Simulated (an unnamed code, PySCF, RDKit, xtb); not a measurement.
# Isomers of AlH2I, a sample narrowed down, part 2 of 2

Which of a sample of isomers of AlH2I is the most stable in the gas at 298.15 K, and what are its properties? The sample is small against all isomers, and the most stable one of this formula need not be in it.

xtb, the unnamed code and PySCF; isolated molecules. Earlier steps stand in the parts before.

### 13 Frequencies after a tight-binding relaxation (GFN2-xTB)

File start.xyz:

```xyz
4
c971b
Al    -0.052711     1.436032     3.043575
I      1.330368    -0.272357     4.179929
H     -1.586939     1.506136     3.417511
H      0.660721     2.379779     1.995266
```

Command:

```sh
$ xtb start.xyz --gfn 2 --ohess tight
```

The program printed, cut to the lines that bear on the results:

```text
* xtb version 6.7.1
[...]
          :  # basis functions                  22          :
[...]
          :  # electrons                        12          :
[...]
          :  Hamiltonian                  GFN2-xTB          :
[...]
          :  net charge                          0          :
          :  unpaired electrons                  0          :
[...]
   *** convergence criteria satisfied after 13 iterations ***
[...]
   *** GEOMETRY OPTIMIZATION CONVERGED AFTER 8 ITERATIONS ***
[...]
   *** convergence criteria satisfied after 3 iterations ***
[...]
         ::                     SUMMARY                     ::
         :::::::::::::::::::::::::::::::::::::::::::::::::::::
         :: total energy              -5.964966359906 Eh    ::
         :: gradient norm              0.000002089603 Eh/a0 ::
         :: HOMO-LUMO gap              5.052259778992 eV    ::
         ::.................................................::
         :: SCC energy                -5.992935590777 Eh    ::
         :: -> isotropic ES            0.028827593961 Eh    ::
         :: -> anisotropic ES          0.001230993095 Eh    ::
         :: -> anisotropic XC         -0.014236011530 Eh    ::
         :: -> dispersion             -0.001969189589 Eh    ::
         :: repulsion energy           0.027969230871 Eh    ::
         :: add. restraining           0.000000000000 Eh    ::
         :: total charge              -0.000000000000 e     ::
         :::::::::::::::::::::::::::::::::::::::::::::::::::::
[...]
         6        2.0000           -0.4361655             -11.8687 (HOMO)
         7                         -0.2504983              -6.8164 (LUMO)
[...]
     #   Z          covCN         q      C6AA      α(0)
     1  13          2.596     0.424    93.000    19.717
     2  53          0.829    -0.127   381.056    33.699
     3   1          0.884    -0.148     7.629     4.323
     4   1          0.884    -0.148     7.629     4.323
[...]
molecular dipole:
                 x           y           z       tot (Debye)
 q only:       -0.084       0.103      -0.069
   full:       -0.743       0.917      -0.610       3.378
molecular quadrupole (traceless):
[...]
          | TOTAL ENERGY               -5.964966359906 Eh   |
          | TOTAL ENTHALPY             -5.946947865030 Eh   |
          | TOTAL FREE ENERGY          -5.977919878434 Eh   |
          | GRADIENT NORM               0.000002097085 Eh/α |
[...]
```

### 14 Electronic excitations (TD-PBE0/def2-SVPD)

An in-house driver calls PySCF's response routines at TD-PBE0/def2-SVPD; it has no typed input.

The program printed:

```text
coarse grid: 19328 points
cycle   1  E = -539.3088935527  dE = -2.972e+01  |g| = 3.073e+00  |ddm| = 9.382e+00
cycle   2  E = -534.3920946513  dE =  4.917e+00  |g| = 3.496e+00  |ddm| = 1.257e+01
cycle   3  E = -540.0318605390  dE = -5.640e+00  |g| = 1.447e+00  |ddm| = 1.030e+01
cycle   4  E = -541.1646878958  dE = -1.133e+00  |g| = 2.325e-01  |ddm| = 2.424e+00
cycle   5  E = -541.1832127072  dE = -1.852e-02  |g| = 1.276e-01  |ddm| = 4.914e-01
cycle   6  E = -541.1892886952  dE = -6.076e-03  |g| = 2.985e-02  |ddm| = 1.979e-01
cycle   7  E = -541.1896656375  dE = -3.769e-04  |g| = 3.835e-03  |ddm| = 5.410e-02
cycle   8  E = -541.1896707382  dE = -5.101e-06  |g| = 6.192e-04  |ddm| = 9.836e-03
final grid: 36680 points
cycle   9  E = -541.1896231520  dE = -3.183e-08  |g| = 6.281e-04  |ddm| = 2.267e-03
cycle  10  E = -541.1896231102  dE =  4.179e-08  |g| = 7.202e-04  |ddm| = 2.124e-03
cycle  11  E = -541.1896232996  dE = -1.894e-07  |g| = 3.150e-05  |ddm| = 1.124e-03
cycle  12  E = -541.1896233000  dE = -3.595e-10  |g| = 6.414e-06  |ddm| = 6.741e-05
converged SCF energy = -541.1896233000

Static polarisability (au): isotropic 65.321, principal 54.258 59.858 81.848

Singlet excitations
state   eV       nm        f      main configurations
  1   4.4439    279.0   0.00000   H->L 0.99
  2   5.1698    239.8   0.06134   H-1->L 0.96
  3   5.8052    213.6   0.00145   H-2->L 0.99
  4   5.8296    212.7   0.00000   H-3->L 0.99
  5   5.9555    208.2   0.04182   H->L+1 0.98
  6   6.2639    197.9   0.05011   H-1->L+1 0.98
  7   6.9869    177.5   0.01702   H->L+2 0.93
  8   7.2584    170.8   0.00049   H->L+3 0.87

Triplet excitations (Tamm-Dancoff, eV): 4.2750 4.4979 5.3404
```

The roots found:

| excited state | energy (eV) | strength |
| --- | --- | --- |
| 1 | 4.444 | 0.0000 |
| 2 | 5.170 | 0.0613 |
| 3 | 5.805 | 0.0014 |
| 4 | 5.830 | 0.0000 |
| 5 | 5.955 | 0.0418 |
| 6 | 6.264 | 0.0501 |
| 7 | 6.987 | 0.0170 |
| 8 | 7.258 | 0.0005 |

### 15 The cation at the same geometry (PBE0/def2-TZVPD)

File input.yaml:

```yaml
crystal:
  periodic: [false, false, false]
  atoms:
    - {symbol: Al, position_ang: [-0.052711, 1.436032, 3.043575]}
    - {symbol: I, position_ang: [1.330368, -0.272357, 4.179929]}
    - {symbol: H, position_ang: [-1.586939, 1.506136, 3.417511]}
    - {symbol: H, position_ang: [0.660721, 2.379779, 1.995266]}
basis:
  gaussian:
    orbitals: def2-TZVPD
magnetization:
  spin_polarized: true
  initial_magnetization: 1
hamiltonian:
  xc: pbe0
total_charge: 1
```

Command:

```sh
$ dft run input.yaml --threads 2 --pin off --max-ram 5220MiB --events-out events.jsonl --progress --plain --runs-dir runs
```

The program printed:

```text
Warning: RAYON_NUM_THREADS=2 ignored (pool sized by the plan → 2); use --threads N
Functional definition: PBE0
  name "PBE0"
  parameter a = 0.25
  parameter kappa = 0.804
  parameter beta = 0.06672455060314922
  exchange = (1 - a)*pbe_x(kappa = kappa, mu = beta*pi^2/3) + a*exact_x
  correlation = pbe_c(beta = beta)
855 factors; their error is unknown
mean field evaluation 1: about -14718.4704 eV, gradient 1.0e1 eV
mean field evaluation 2: about -14718.7984 eV, gradient 8.4e0 eV
mean field evaluation 4: about -14718.9686 eV, gradient 7.5e-1 eV
mean field evaluation 8: about -14718.9736 eV, gradient 3.0e-2 eV
mean field evaluation 16: about -14719.2179 eV, gradient 4.2e-4 eV
mean field -14719.21785874 eV, -540.9212792644 hartree, gradient 1.7e-5 eV, S^2 0.756694; 2 other end points of the search recorded, 0 dependent functions left out
reference -14719.21788418 eV, -540.9212801994 hartree; 20, 19 occupied and 100, 101 virtual orbitals, 855 factors
Total energy: -14719.21788418 eV, -540.9212801994 hartree
```

It took 5.1 s on 2 threads of Arm Neoverse V2, shared host.

Difference from the parent: 9.82 eV.

### 16 The anion at the same geometry (PBE0/def2-TZVPD)

Changes to input.yaml since step 15:

```diff
@@ -10,2 +10,3 @@
     orbitals: def2-TZVPD
+total_charge: -1
 magnetization:
@@ -15,2 +16,3 @@
   xc: pbe0
-total_charge: 1
+scf:
+  lower_state_search: "off"
```

Command:

```sh
$ dft run input.yaml --threads 2 --pin off --max-ram 5220MiB --events-out events.jsonl --progress --plain --runs-dir runs
```

The program printed, cut to the lines that bear on the results:

```text
Warning: RAYON_NUM_THREADS=2 ignored (pool sized by the plan → 2); use --threads N
Functional definition: PBE0
  name "PBE0"
[...]
855 factors; their error is unknown
[...]
mean field -14729.44041595 eV, -541.2969513127 hartree, gradient 6.1e-6 eV, S^2 0.755874; 0 other end points of the search recorded, 0 dependent functions left out
reference -14729.44045905 eV, -541.2969528969 hartree; 21, 20 occupied and 99, 100 virtual orbitals, 855 factors
Total energy: -14729.44045905 eV, -541.2969528969 hartree
Checks for a lower state left out: stability, starts, cluster_reference, orbital_swaps, neighbouring_geometries, increment
```

It took 1.8 s on 2 threads of Arm Neoverse V2, shared host.

Parent less the species with the added electron: 0.40 eV.

### 17 The triplet at the same geometry (PBE0/def2-TZVPD)

Changes to input.yaml since step 16:

```diff
@@ -8,11 +8,4 @@
 basis:
-  gaussian:
-    orbitals: def2-TZVPD
-total_charge: -1
-magnetization:
-  spin_polarized: true
-  initial_magnetization: 1
-hamiltonian:
-  xc: pbe0
-scf:
-  lower_state_search: "off"
+  gaussian: {orbitals: def2-TZVPD}
+magnetization: {spin_polarized: true, initial_magnetization: 2}
+hamiltonian: {xc: pbe0}
```

Command:

```sh
$ dft run input.yaml --threads 2 --pin off --max-ram 5220MiB --events-out events.jsonl --progress --plain --runs-dir runs
```

The program printed:

```text
Warning: RAYON_NUM_THREADS=2 ignored (pool sized by the plan → 2); use --threads N
Functional definition: PBE0
  name "PBE0"
  parameter a = 0.25
  parameter kappa = 0.804
  parameter beta = 0.06672455060314922
  exchange = (1 - a)*pbe_x(kappa = kappa, mu = beta*pi^2/3) + a*exact_x
  correlation = pbe_c(beta = beta)
855 factors; their error is unknown
mean field evaluation 1: about -14722.6285 eV, gradient 1.3e1 eV
mean field evaluation 2: about -14718.3836 eV, gradient 2.5e1 eV
mean field evaluation 4: about -14724.4102 eV, gradient 9.8e-1 eV
mean field evaluation 8: about -14724.4215 eV, gradient 1.6e-1 eV
mean field evaluation 16: about -14724.6666 eV, gradient 2.6e-4 eV
mean field evaluation 32: about -14724.4989 eV, gradient 1.5e0 eV
mean field -14724.66657015 eV, -541.1215157154 hartree, gradient 1.6e-6 eV, S^2 2.006606; 4 other end points of the search recorded, 0 dependent functions left out
reference -14724.66659970 eV, -541.1215168016 hartree; 21, 19 occupied and 99, 101 virtual orbitals, 855 factors
Total energy: -14724.66659970 eV, -541.1215168016 hartree
```

Run time: 8.1 s. Hardware: 2 threads of Arm Neoverse V2, shared host.

It lies 4.37 eV above the singlet.

### 18 Stability of the closed-shell solution (PBE0/def2-SVP)

File mol.xyz:

```xyz
4

Al    -0.052711     1.436032     3.043575
I      1.330368    -0.272357     4.179929
H     -1.586939     1.506136     3.417511
H      0.660721     2.379779     1.995266
```

File calc.py:

```python
from pyscf import gto, dft

mol = gto.M(
    atom='mol.xyz',
    charge=0,
    verbose=3,
    max_memory=3720,
    basis='def2-svp',
    spin=0,
    ecp={'I': 'def2-svp'},
)

mf = dft.RKS(mol)
mf.xc = 'pbe0'
mf = mf.density_fit(auxbasis='def2-universal-jkfit')
mf.max_cycle = 100
mf.grids.level = 3
mf.kernel()
if not mf.converged:
    mf = mf.newton().run(mf.mo_coeff, mf.mo_occ)

e_final = mf.e_tot
print(f'total energy: {e_final:.8f} hartree')
mo_i, mo_e, stable_i, stable_e = mf.stability(internal=True, external=True, return_status=True)
print('stable: internal', stable_i, 'external', stable_e)
```

Command:

```sh
$ OMP_NUM_THREADS=2 python calc.py
```

The program printed:

```text
converged SCF energy = -541.186549942638
total energy: -541.18654994 hartree
<class 'pyscf.df.df_jk.DFRKS'> wavefunction is stable in the internal stability analysis
<class 'pyscf.df.df_jk.DFRKS'> wavefunction is stable in the real -> complex stability analysis
<class 'pyscf.df.df_jk.DFRKS'> wavefunction is stable in the RHF/RKS -> UHF/UKS stability analysis
stable: internal True external True
```

### 19 Outcome

The summary covers parts 1 to 2.

```
                                                   quantity                                                                  value
                                     lowest structure found                                                [AlH2][I], singlet, C2v
                                              next finalist                  [I][Al]1[H][H]1 ‡, triplet, 68.8 kcal/mol higher in G
                  share at equilibrium, among the finalists                                                                100.0 %
                                                     funnel  2 starts, 1 minima at GFN2-xTB, 2 screening runs, 2 relaxed, 2 ranked
harmonic wavenumbers, lowest and highest (PBE0-D4/def2-SVP)                                                      358 and 1980 cm⁻¹
                        rotational constants, same geometry                                             4.267, 0.1112, 0.1084 cm⁻¹
                            dipole moment (PBE0/def2-TZVPD)                                                                 1.01 D
                              HOMO energy (PBE0/def2-TZVPD)                                                               -7.68 eV
                              LUMO energy (PBE0/def2-TZVPD)                                                               -1.89 eV
                            HOMO–LUMO gap (PBE0/def2-TZVPD)                                                                5.78 eV
                      lowest excitation (TD-PBE0/def2-SVPD)                                                    4.44 eV (f = 0.000)
               strongest of the states computed, same level                                                    5.17 eV (f = 0.061)
        lowest triplet excitation, same level, Tamm-Dancoff                                                                4.28 eV
                                 vertical ionisation energy                                                                9.82 eV
                                 vertical electron affinity                                                                0.40 eV
                              vertical triplet less singlet                                                               +4.37 eV
```

The search ends on `[AlH2][I]`. Among the finalists first place is clear (68.8 kcal/mol); structures outside the list aren't covered. PBE0-D4/def2-SVP, HF/def2-TZVP and MP2/def2-TZVP already put its bonding pattern lowest among the structures in one piece. Spin-orbit coupling, which matters for elements this heavy, is left out. The search is not exhaustive (a finite list of starts, one conformer a finalist), so a lower isomer can't be ruled out. Only 1 drawn pattern was tried, so whole families of isomers are missing, and the result ranks this sample alone.

‡ marks the bonded skeleton alone, with all bonds drawn single: no Lewis structure was assigned that passes a check against the bond lengths.
